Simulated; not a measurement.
# CoCuSe2 (NaFeO2 type): one cell under locks on the spin (series 3)

Task: run CoCuSe2 (NaFeO2 type) at one cell with the spin set up in several ways. Cell and atoms stay fixed. This structure was made by substitution into a known type, so it needn't be the compound's stable form.

Method: DFT LDA without U, plane waves, PAW.

**1. The structure to begin with**

Symmetry: R-3m, No. 166, trigonal system. The conventional cell has a = 3.730 Å, b = 3.730 Å, c = 20.310 Å, α = 90.00°, β = 90.00°, γ = 120.00°. Cu (site symmetry -3m) is surrounded by 6 Se at 2.96 Å. Co (site symmetry -3m) has 6 Se at 2.54 Å in its first shell of neighbours. Se (site symmetry 3m) is surrounded by 3 Co at 2.54 Å and 3 Cu at 2.96 Å.

As a file:

```xyz
4
Lattice="1.8648 1.0767 6.7700 -1.8648 1.0767 6.7700 0.0000 -2.1533 6.7700" Properties=species:S:1:pos:R:3 pbc="T T T"
Cu    0.0000    0.0000   10.1550
Co    0.0000    0.0000    0.0000
Se    0.0000    0.0000    5.4167
Se    0.0000    0.0000   14.8934
```

The runs: antiferromagnetic directions held; total moment locked, 4.40 μB per cell; ferrimagnetic site moments held at first, then free; site moments held (series factor 1.05; the input gives the size); total moment held at first, then free, 2.00 μB per cell.

An earlier series on this cell reached its lowest free state from «ferromagnetic start, free, symmetry kept, no search», perhaps among other starts (it ended with site moments under 0.05 μB).

**2. Antiferromagnetic directions held**

input.yaml reads:

```yaml
crystal:
  lattice:
    - [1.86482414, 1.07665672, 6.77002324]
    - [-1.86482414, 1.07665672, 6.77002324]
    - [0.0, -2.15331344, 6.77002324]
  atoms:
    - { symbol: Cu, position: [0.5, 0.5, 0.5], spin: 1.0 }
    - { symbol: Co, position: [0.0, 0.0, 0.0], spin: -3.0 }
    - { symbol: Se, position: [0.2667, 0.2667, 0.2667] }
    - { symbol: Se, position: [0.7333, 0.7333, 0.7333] }
basis:
  ecutwfc: 420
  ecutrho_ratio: 4
kpoints:
  mp_grid: { grid: [6, 6, 6] }
hamiltonian:
  xc: lda
scf:
  occupations: { method: gaussian, width: 0.05 }
  lower_state_search: "off"
  max_iter: 150
output:
  forces: true
  stress: true
  eigenvalues: true
  populations: true
  hubbard: { sites: [{ site: 0, l: d }, { site: 1, l: d }] }
magnetization:
  spin_polarized: true
  spin_locking: { lock_directions: true }
```

The lock stays on to the end, so the result is a constrained state unless its moments die out.

Command:

```console
$ dft run input.yaml --threads 2 --pin off --max-ram 3072MiB --backend cpu --events-out ev --progress --plain --runs-dir out
```

What it wrote, cut to the lines that bear on the results:

```text
Warning: output.stress: scf.convergence.dr2_threshold = 1e-7 eV (the SCF's general default) is looser than the 4e-10 eV advised for a printed stress (1e-10 eV for each atom of the cell: 4). What an SCF threshold leaves in a stress goes as its square root, and in the free energy as the [...]
Warning: output.stress: the lock of the moments that magnetization.spin_locking holds to the close lets an SCF meet its threshold on dr2 anywhere within the lock's freeze window, and the stress can move with the moments there: no threshold on dr2 bounds that. The window is the square root [...]
Warning: RAYON_NUM_THREADS=2 ignored (pool sized by the plan → 2); use --threads N
[...]
Pseudopotentials: kind: paw
Pseudopotential: Cu, paw, valence charge 19, recommended cutoff 420 eV (normal), Cu.paw
Pseudopotential: Co, paw, valence charge 17, recommended cutoff 420 eV (normal), Co.paw
Pseudopotential: Se, paw, valence charge 16, recommended cutoff 420 eV (normal), Se.paw
Functional definition: SPW92
[...]
Crystal: 4 atoms, lattice volume = 81.556 Å³
Basis set: ecut = 420 eV, 1595 PW (Γ), FFT grids on a1−a3, a2−a3, a3
[...]
WARN: the starting moments were not kept: the SCF closed with an absolute magnetisation of 4.3e-5 μB, where they sum to 4 μB in size (2 sites). That is at most 0.1 of that sum. Measured as dr2_m measures the in/out step, that magnetisation stands 2.9e-9 eV from none, at or under the [...]
--- Stress (GPa, compression-positive) ---
      -18.391033       0.000000      -0.000000
        0.000000     -18.391033      -0.000000
       -0.000000       0.000000     -18.415872
  P = ⅓ Tr σ = -18.3993 GPa (-183.993 kbar)
--- Band table (eV; the first three rows and the last of 64) ---
[...]
--- Löwdin populations: 4 sites ---
  site symbol       q [e]    m [muB]
     0     Cu     18.5472    -0.0000
     1     Co     16.4781    -0.0000
     2     Se     16.3629     0.0000
     3     Se     16.3629     0.0000
  spilling = 0.003662 (of n_electrons = 68.000000)
--- Occupation matrices: 2 shells (Löwdin-built; ε = 2.00e-2, provisional) ---
  Cu0 d_3D: site group D3d (-3m)
  Cu0 d_3D up     Tr n = 4.9201  λ = 0.968 0.968 0.993 0.996 0.996  [2× xz 0.38 Eg(1.00) | 3× z2 0.33 Eg(0.67)]
  Cu0 d_3D dn     Tr n = 4.9201  λ = 0.968 0.968 0.993 0.996 0.996  [2× xz 0.38 Eg(1.00) | 3× z2 0.33 Eg(0.67)]
  Co1 d_3D: site group D3d (-3m)
  Co1 d_3D up     Tr n = 3.9498  λ = 0.574 0.574 0.929 0.929 0.943  [2× xz 0.34 (Eg 1.00) Eg(1.00) | 3× z2 0.33 (T2g 1.00) Eg(0.67)]
  Co1 d_3D dn     Tr n = 3.9499  λ = 0.574 0.574 0.929 0.929 0.943  [2× xz 0.34 (Eg 1.00) Eg(1.00) | 3× z2 0.33 (T2g 1.00) Eg(0.67)]
  Tr n, λ and their labels are of the run-group-symmetrised matrices; stabiliser: 24 of 24 elements of G0×{1,Θ} (closed), max defect 2.9e-5 at τ = 4.2e-3
```

Wall time 39 s (2 threads of Arm Neoverse N1, shared host); peak memory 0.47 GiB.

It ends with no gap, pressure -18.4 GPa, no moment over 0.05 μB in any sphere, largest force component 0.51 eV/Å, 12 symmetry operations imposed.

How the shells are filled (orbitals counted by the eigenvalues of the occupation matrices):

```
         shell  channel  electrons  over 0.8  0.2 to 0.8  under 0.2
Cu 3d (atom 1)       up       4.92         5           0          0
Cu 3d (atom 1)     down       4.92         5           0          0
Co 3d (atom 2)       up       3.95         3           2          0
Co 3d (atom 2)     down       3.95         3           2          0
```

**3. Total moment locked, 4.40 μB per cell**

input.yaml, as its differences from that of step 2:

```diff
@@ -6,4 +6,4 @@
   atoms:
-    - { symbol: Cu, position: [0.5, 0.5, 0.5], spin: 1.0 }
-    - { symbol: Co, position: [0.0, 0.0, 0.0], spin: -3.0 }
+    - { symbol: Cu, position: [0.5, 0.5, 0.5], spin: 1.1 }
+    - { symbol: Co, position: [0.0, 0.0, 0.0], spin: 3.3 }
     - { symbol: Se, position: [0.2667, 0.2667, 0.2667] }
@@ -29,2 +29,3 @@
   spin_polarized: true
-  spin_locking: { lock_directions: true }
+  initial_magnetization: 4.4
+  spin_locking: { lock_magnetization: hard }
```

The lock stays on to the end, so the result is a constrained state unless its moments die out.

Command:

```console
$ dft run input.yaml --threads 2 --pin off --max-ram 3072MiB --backend cpu --events-out ev --progress --plain --runs-dir out
```

What it wrote:

```text
Warning: output.stress: scf.convergence.dr2_threshold = 1e-7 eV (the SCF's general default) is looser than the 4e-10 eV advised for a printed stress (1e-10 eV for each atom of the cell: 4). What an SCF threshold leaves in a stress goes as its square root, and in the free energy as the threshold itself, and one threshold admits the most on a small cell: of the crystals measured, under no hybrid functional and no lock of the moments, on runs that ended without the residual-converged pass, on stresses that held no estimate of that error, the worst erred by over 100 MPa in a component at 1e-7 eV an atom and by under 5 at 1e-10. Set scf.convergence.dr2_threshold to 4e-10 eV or tighter. The threshold is an SCF's pass mark: one that does not reach it within its budget of iterations ends unconverged, or closes short of it on a stop that the run arms, and scf.convergence.dr2_threshold's page says what that costs each kind of run
Warning: RAYON_NUM_THREADS=2 ignored (pool sized by the plan → 2); use --threads N
basis.fft_grid_basis auto: the FFT boxes are laid along the combinations [[1, 0, -1], [0, 1, -1], [0, 0, 1]] of the cell's own vectors, 3.730, 3.730 and 7.104 Å long. The dense box has 25×25×48 points. Along the cell's own vectors, as sized, it would have 48×48×48, 3.69 times as many. Of the 12 symmetry operations that the crystal satisfies within crystal.symmetry.tolerance (time reversal apart; of a slab, those that keep its plane) the dense box along the cell's own vectors carries 12, and the one as laid loses 8 of those. basis.fft_grid_basis: typed keeps the cell's own vectors: state it where this run's energies or levels are differenced outside the engine with another run's, or held beside a run that keeps those vectors.
Engine: dft, aarch64-unknown-linux-gnu
Pseudopotentials: kind: paw
Pseudopotential: Cu, paw, valence charge 19, recommended cutoff 420 eV (normal), Cu.paw
Pseudopotential: Co, paw, valence charge 17, recommended cutoff 420 eV (normal), Co.paw
Pseudopotential: Se, paw, valence charge 16, recommended cutoff 420 eV (normal), Se.paw
Functional definition: SPW92
  exchange = slater_x
  correlation = pw_c
Crystal: 4 atoms, lattice volume = 81.556 Å³
Basis set: ecut = 420 eV, 1595 PW (Γ), FFT grids on a1−a3, a2−a3, a3
Bands: 44, of which v1, the nominal top of the filled ones, is band 34 counted from 1 (33 counted from 0)
Symmetry: 12 space group operations
Space group: R-3m (ITA 166), of the structure as read, at distance tolerance 4.3e-5 Å
Magnetic group: BNS 166.97 (UNI 1327), of the structure as read, at distance tolerance 4.3e-5 Å
k-points: 32 of 216
Non-local potential: Cu, projectors of the file, l = 0: 3, l = 1: 2, l = 2: 3, l = 3: 1
Non-local potential: Co, projectors of the file, l = 0: 3, l = 1: 2, l = 2: 3, l = 3: 1
Non-local potential: Se, projectors of the file, l = 0: 2, l = 1: 2, l = 2: 3, l = 3: 1
PAW form: soft (Blöchl's): semilocal exchange-correlation on the pseudo side does not see the compensation charge
PAW frozen core: Cu, regenerated for the run's functional, and the local potential with it (the file was generated under x = pbe(κ = 0.804, μ = 0.2195149727645171), c = pbe(β = 0.06672455060314922))
PAW frozen core: Co, regenerated for the run's functional, and the local potential with it (the file was generated under x = pbe(κ = 0.804, μ = 0.2195149727645171), c = pbe(β = 0.06672455060314922))
PAW frozen core: Se, regenerated for the run's functional, and the local potential with it (the file was generated under x = pbe(κ = 0.804, μ = 0.2195149727645171), c = pbe(β = 0.06672455060314922))
PAW one-centre angular grid: Cu, 590 points (default); XC on 64 Gauss nodes
PAW one-centre angular grid: Co, 590 points (default); XC on 64 Gauss nodes
PAW one-centre angular grid: Se, 590 points (default); XC on 64 Gauss nodes
Initial density: superposition of atomic densities (chi_scale 0.1, normalization cell)
Starting moments: Σ|m| = 4.4 μB on 2 of 4 sites
Initial wavefunctions: pseudopotential atomic-orbital guess
Functional: x = slater, c = lda
SCF iter   1: F=—  HF=-22388.909464 eV  |F-HF|=—  |Δ(HF+E_count)|=         —  Δρ=4.44e-1 (↑7.44e-2 ↓4.44e-1)  dr2=2.42e2  dr2_m=2.97e1  M=4.400 μB ∫|m|=4.441 μB  β_m=0.30  ethr=3.10e-3  ⟨swp⟩=6.5  Hψ=10406  notcnv=0  defer=1
preconditioner: auto → Kerker (q_TF=auto, 2.647 Å⁻¹)  [metal: Δε(μ)=0.001 eV  Ē_g=8.619 eV  σ=0.050 eV  W_gap=0.01  n_scr=28 (ndim 8)  ℏωp=23.3 eV  f_vac=0.030  D(μ)=5.28/eV (n_scr^D=48)]
spin=Collinear: Kerker preconditioning applied to the charge; magnetization (m = ρ↑ − ρ↓) channel mixes plain (no charge-response kernel on spin).
SCF iter   2: F=—  HF=-22398.745265 eV  |F-HF|=—  |Δ(HF+E_count)|=    9.84e0  Δρ=3.23e-1 (↑1.21e-1 ↓3.23e-1)  dr2=1.15e2  dr2_m=1.04e1  M=4.400 μB ∫|m|=4.406 μB  β_m=0.24  ethr=3.10e-3  ⟨swp⟩=4.0  Hψ=8411  notcnv=0  defer=215
SCF iter   3: F=—  HF=-22384.267823 eV  |F-HF|=—  |Δ(HF+E_count)|=    1.45e1  Δρ=1.70e-1 (↑2.59e-2 ↓1.70e-1)  dr2=1.54e1  dr2_m=5.67e0  M=4.400 μB ∫|m|=4.432 μB  β_m=0.30  ethr=3.10e-3  ⟨swp⟩=3.1  Hψ=7077  notcnv=0  defer=272
SCF iter   4: F=—  HF=-22382.134594 eV  |F-HF|=—  |Δ(HF+E_count)|=    2.13e0  Δρ=9.51e-2 (↑2.89e-2 ↓9.51e-2)  dr2=3.31e0  dr2_m=2.55e0  M=4.400 μB ∫|m|=4.441 μB  β_m=0.65  ethr=3.10e-3  ⟨swp⟩=2.4  Hψ=5938  notcnv=0  defer=263
SCF iter   5: F=—  HF=-22382.647013 eV  |F-HF|=—  |Δ(HF+E_count)|=   5.12e-1  Δρ=5.47e-2 (↑1.18e-2 ↓5.47e-2)  dr2=2.15e0  dr2_m=3.80e-1  M=4.400 μB ∫|m|=4.458 μB  β_m=0.59  ethr=3.10e-3  ⟨swp⟩=2.0  Hψ=4113  notcnv=0  defer=265
SCF iter   6: F=—  HF=-22382.239062 eV  |F-HF|=—  |Δ(HF+E_count)|=   4.08e-1  Δρ=2.96e-2 (↑5.20e-3 ↓2.96e-2)  dr2=1.10e0  dr2_m=1.18e-1  M=4.400 μB ∫|m|=4.453 μB  β_m=0.55  ethr=3.10e-3  ⟨swp⟩=2.4  Hψ=5016  notcnv=0  defer=265
SCF iter   7: F=—  HF=-22382.201145 eV  |F-HF|=—  |Δ(HF+E_count)|=   3.79e-2  Δρ=1.20e-2 (↑3.08e-3 ↓1.20e-2)  dr2=2.10e-1  dr2_m=2.04e-2  M=4.400 μB ∫|m|=4.454 μB  β_m=0.63  ethr=1.62e-3  ⟨swp⟩=1.7  Hψ=3483  notcnv=0  defer=267
SCF iter   8: F=—  HF=-22382.197566 eV  |F-HF|=—  |Δ(HF+E_count)|=   3.58e-3  Δρ=6.47e-3 (↑1.57e-3 ↓6.47e-3)  dr2=5.30e-2  dr2_m=7.39e-3  M=4.400 μB ∫|m|=4.453 μB  β_m=0.78  ethr=3.10e-4  ⟨swp⟩=1.3  Hψ=2574  notcnv=0  defer=269
SCF iter   9: F=—  HF=-22382.198929 eV  |F-HF|=—  |Δ(HF+E_count)|=   1.36e-3  Δρ=1.15e-2 (↑5.33e-4 ↓1.15e-2)  dr2=1.33e-1  dr2_m=2.27e-2  M=4.400 μB ∫|m|=4.454 μB  β_m=0.69  ethr=7.80e-5  ⟨swp⟩=2.0  Hψ=3186  notcnv=0  defer=269  recentre
SCF iter  10: F=—  HF=-22382.197249 eV  |F-HF|=—  |Δ(HF+E_count)|=   1.68e-3  Δρ=8.80e-3 (↑4.91e-4 ↓8.80e-3)  dr2=7.81e-2  dr2_m=1.35e-2  M=4.400 μB ∫|m|=4.453 μB  β_m=0.84  ethr=7.80e-5  ⟨swp⟩=1.0  Hψ=2547  notcnv=0  defer=269
SCF iter  11: F=—  HF=-22382.194758 eV  |F-HF|=—  |Δ(HF+E_count)|=   2.49e-3  Δρ=1.51e-3 (↑1.25e-4 ↓1.51e-3)  dr2=2.45e-3  dr2_m=4.30e-4  M=4.400 μB ∫|m|=4.453 μB  β_m=0.92  ethr=7.80e-5  ⟨swp⟩=1.0  Hψ=2547  notcnv=0  defer=269
SCF iter  12: F=—  HF=-22382.194749 eV  |F-HF|=—  |Δ(HF+E_count)|=   9.95e-6  Δρ=9.98e-4 (↑1.96e-4 ↓9.98e-4)  dr2=1.30e-3  dr2_m=1.29e-4  M=4.400 μB ∫|m|=4.453 μB  β_m=0.92  ethr=3.61e-6  ⟨swp⟩=1.0  Hψ=2874  notcnv=0  defer=269
SCF iter  13: F=—  HF=-22382.194703 eV  |F-HF|=—  |Δ(HF+E_count)|=   4.53e-5  Δρ=3.50e-4 (↑4.69e-5 ↓3.50e-4)  dr2=1.06e-4  dr2_m=1.84e-5  M=4.400 μB ∫|m|=4.453 μB  β_m=0.77  ethr=1.91e-6  ⟨swp⟩=1.0  Hψ=2549  notcnv=0  defer=269
SCF iter  14: F=—  HF=-22382.194712 eV  |F-HF|=—  |Δ(HF+E_count)|=   8.72e-6  Δρ=1.06e-4 (↑3.95e-5 ↓1.06e-4)  dr2=1.19e-5  dr2_m=1.13e-6  M=4.400 μB ∫|m|=4.453 μB  β_m=0.85  ethr=1.57e-7  ⟨swp⟩=1.0  Hψ=2547  notcnv=0  defer=269
SCF iter  15: F=—  HF=-22382.194708 eV  |F-HF|=—  |Δ(HF+E_count)|=   4.22e-6  Δρ=6.27e-5 (↑2.55e-5 ↓6.27e-5)  dr2=4.72e-6  dr2_m=2.95e-7  M=4.400 μB ∫|m|=4.453 μB  β_m=0.66  ethr=1.75e-8  ⟨swp⟩=2.6  Hψ=4504  notcnv=0  defer=269
SCF iter  16: F=—  HF=-22382.194708 eV  |F-HF|=—  |Δ(HF+E_count)|=   3.59e-8  Δρ=1.69e-4 (↑1.52e-5 ↓1.69e-4)  dr2=2.85e-5  dr2_m=4.57e-6  M=4.400 μB ∫|m|=4.453 μB  β_m=0.50  ethr=6.95e-9  ⟨swp⟩=2.0  Hψ=3449  notcnv=0  defer=269  recentre
SCF iter  17: F=—  HF=-22382.194707 eV  |F-HF|=—  |Δ(HF+E_count)|=   8.29e-7  Δρ=2.43e-5 (↑1.08e-5 ↓2.43e-5)  dr2=7.53e-7  dr2_m=4.17e-8  M=4.400 μB ∫|m|=4.453 μB  β_m=0.60  ethr=6.95e-9  ⟨swp⟩=2.0  Hψ=2879  notcnv=0  defer=269
SCF iter  18: F=-22382.194707 eV  HF=-22382.194707 eV  |F-HF|=3.94e-8  |Δ(HF+E_count)|=   1.25e-7  Δρ=5.80e-6 (↑3.11e-6 ↓5.80e-6)  dr2=5.13e-8  dr2_m=2.75e-9  M=4.400 μB ∫|m|=4.453 μB  ethr=1.47e-10  ⟨swp⟩=9.0  Hψ=13302  notcnv=0
SCF 1 converged in 18 iterations: F = -22382.194707 eV  dr2 = 5.13e-8
SCF converged after 18 iterations
Stability checked in part: among states of this total moment the steps that led to this state did not find it unstable. No probe was made; neither looks for a lower state of another moment (fixed_total_moment; see scf.lower_state_search)
Magnetization: 4.4000 μB (36.2000 up, 31.8000 down)
Absolute magnetization: 4.4021 μB (∫|ρ↑−ρ↓|, with the PAW one-centre terms)
Spin contamination: 0.0103 ħ² per cell (⟨S²⟩ above its minimum at these occupations)
Per-site moments (μB) at R_I (Å): [(0.40080406015542297, 1.221201950758157), (2.4556224372460997, 1.049101485584857), (0.43891081701748524, 1.0491014855848575), (0.4389108170174845, 1.049101485584857)]
Free energy (F): -22382.194707 eV
Harris-Foulkes:  -22382.194707 eV  (|F-HF|=3.94e-8)
Internal energy: -22382.183173 eV  (E = F + TS)
E sigma→0 (E₀):  -22382.188940 eV
Entropy (-TS):   -0.011534 eV (-2.883 meV/atom)
Fermi energy:    9.428034 (↑ 10.572377, ↓ 8.283691) eV
--- Per-component energies (eV) ---
  E_band       = -1633.082655
  E_kinetic    = 980.062670
  E_local      = -13436.340597  (includes V_loc(G=0)·N_el)
  E_nonlocal   = -304.892586
  E_hartree    = 6086.312351
  E_xc         = -445.351226
  E_vxc        = -506.014141  (∫ρ·V_xc dr)
  E_paw        = -6713.392939  (= ΣΔE_a)
  E_vpaw       = -538.502745  (= ΣTr[D̂ρ^β])
  E_aug_tail   = -0.000962  (compensation charges beyond the density's cutoff)
  E_ewald      = -8553.882519
  E_core_change = 5.302635  (= ΣΔE_core)
  E_smearing   = -0.011534  (= −TS)
  E_closure    = -0.000000  (closes the sum)
  Σ components = -22382.194707   (vs F -22382.194707, Δ=0.00e0)
--- Forces (eV/Å), atoms counted from 1 ---
  atom   1  Cu     0.00000000     0.00000000    -0.00000000
  atom   2  Co     0.00000000     0.00000000    -0.00000000
  atom   3  Se    -0.00000000     0.00000000    -0.89802259
  atom   4  Se     0.00000000    -0.00000000     0.89802259
  max |Σ_I F_I| component: 1.11e-16 eV/Å
--- Stress (GPa, compression-positive) ---
       -9.532739       0.000000      -0.000000
        0.000000      -9.532739      -0.000000
       -0.000000      -0.000000     -10.875329
  P = ⅓ Tr σ = -9.9803 GPa (-99.803 kbar)
--- Band table (eV; the first three rows and the last of 64) ---
  k-point 0 ↑: bands = ["-101.8330", "-87.2981", "-59.6825", "-59.6825", "-59.6589", "-50.9711", "-50.9711", "-50.9213", "-38.7183", "-38.7181", "-38.7149", "-38.7149", "-38.7138", "-38.7138", "-38.6942", "-38.6942", "-38.6939", "-38.6939", "-5.1605", "-3.8419", "3.0397", "4.7020", "4.7020", "5.8125", "5.8125", "6.0772", "6.9495", "6.9495", "7.1254", "7.2077", "7.2077", "7.8164", "8.5045", "8.5045", "9.7391", "9.7391", "9.8775", "13.2263", "15.4529", "15.4529", "15.5822", "18.1756", "18.5928", "18.5928"]
  k-point 1 ↑: bands = ["-101.8330", "-87.2981", "-59.6826", "-59.6825", "-59.6589", "-50.9715", "-50.9712", "-50.9213", "-38.7182", "-38.7181", "-38.7149", "-38.7148", "-38.7140", "-38.7138", "-38.6941", "-38.6940", "-38.6940", "-38.6937", "-4.9216", "-3.7555", "3.3884", "4.5123", "4.7770", "5.5614", "5.7416", "6.0681", "6.6195", "6.9209", "7.0266", "7.1310", "7.1937", "7.3121", "8.0996", "8.2838", "8.4964", "9.5020", "11.1623", "13.8024", "15.0139", "16.2776", "16.2794", "16.6538", "17.4854", "18.0847"]
  k-point 2 ↑: bands = ["-101.8330", "-87.2980", "-59.6828", "-59.6826", "-59.6588", "-50.9723", "-50.9714", "-50.9212", "-38.7180", "-38.7179", "-38.7148", "-38.7148", "-38.7141", "-38.7139", "-38.6941", "-38.6939", "-38.6936", "-38.6934", "-4.3288", "-3.6103", "3.8186", "4.3667", "4.5323", "4.8953", "5.7373", "5.9041", "6.1734", "6.4597", "6.6506", "7.0599", "7.1045", "7.2701", "7.4510", "7.8380", "8.5730", "9.2288", "11.5953", "12.8107", "14.0927", "15.3257", "16.8913", "17.0730", "17.7375", "18.1509"]
  k-point 31 ↓: bands = ["-101.5376", "-84.5555", "-59.3901", "-59.3901", "-59.3696", "-48.3055", "-48.3055", "-48.2604", "-38.6243", "-38.6242", "-38.6192", "-38.6192", "-38.6181", "-38.6181", "-38.5961", "-38.5961", "-38.5959", "-38.5959", "-4.5667", "-3.4954", "4.7843", "5.6190", "6.3128", "6.3128", "7.2072", "7.2072", "7.4288", "7.4577", "7.4577", "7.9891", "7.9891", "8.5059", "9.2943", "9.2943", "10.8061", "10.8061", "12.8601", "13.6074", "14.1869", "16.7192", "16.7192", "17.9282", "17.9282", "18.9211"]
--- Löwdin populations: 4 sites ---
  site symbol       q [e]    m [muB]
     0     Cu     18.5363     0.4157
     1     Co     16.1917     2.3919
     2     Se     16.4965     0.7661
     3     Se     16.4965     0.7661
  spilling = 0.004104 (of n_electrons = 68.000000)
--- Occupation matrices: 2 shells (Löwdin-built; ε = 2.00e-2, provisional) ---
  Cu0 d_3D: site group D3d (-3m)
  Cu0 d_3D up     Tr n = 4.9877  λ = 0.996 0.996 0.998 0.999 0.999  [5× z2 0.20 Eg(0.80)]
  Cu0 d_3D dn     Tr n = 4.7782  λ = 0.908 0.908 0.985 0.989 0.989  [2× xz 0.31 Eg(1.00) | 3× z2 0.33 Eg(0.67)]
  Co1 d_3D: site group D3d (-3m)
  Co1 d_3D up     Tr n = 4.9521  λ = 0.984 0.984 0.995 0.995 0.995  [5× z2 0.20 (T2g 0.60) Eg(0.80)]
  Co1 d_3D dn     Tr n = 2.5967  λ = 0.501 0.501 0.505 0.544 0.544  [3× z2 0.33 (Eg 0.54) Eg(0.67) | 2× xz 0.38 (T2g 0.81) Eg(1.00)]
  Tr n, λ and their labels are of the run-group-symmetrised matrices; stabiliser: 12 of 24 elements of G0×{1,Θ} (closed), max defect 3.5e-15 at τ = 4.2e-3
```

Wall time 23 s (2 threads of Arm Neoverse N1, shared host); peak memory 0.47 GiB.

End state: no gap, pressure -10.0 GPa, moments in spheres Cu 0.40; Co 2.46; Se 0.44 μB, largest force component 0.90 eV/Å, 12 symmetry operations imposed.

How the shells are filled (orbitals counted by the eigenvalues of the occupation matrices):

```
         shell  channel  electrons  over 0.8  0.2 to 0.8  under 0.2
Cu 3d (atom 1)       up       4.99         5           0          0
Cu 3d (atom 1)     down       4.78         5           0          0
Co 3d (atom 2)       up       4.95         5           0          0
Co 3d (atom 2)     down       2.60         0           5          0
```

(Continued in part 2 of 4.)
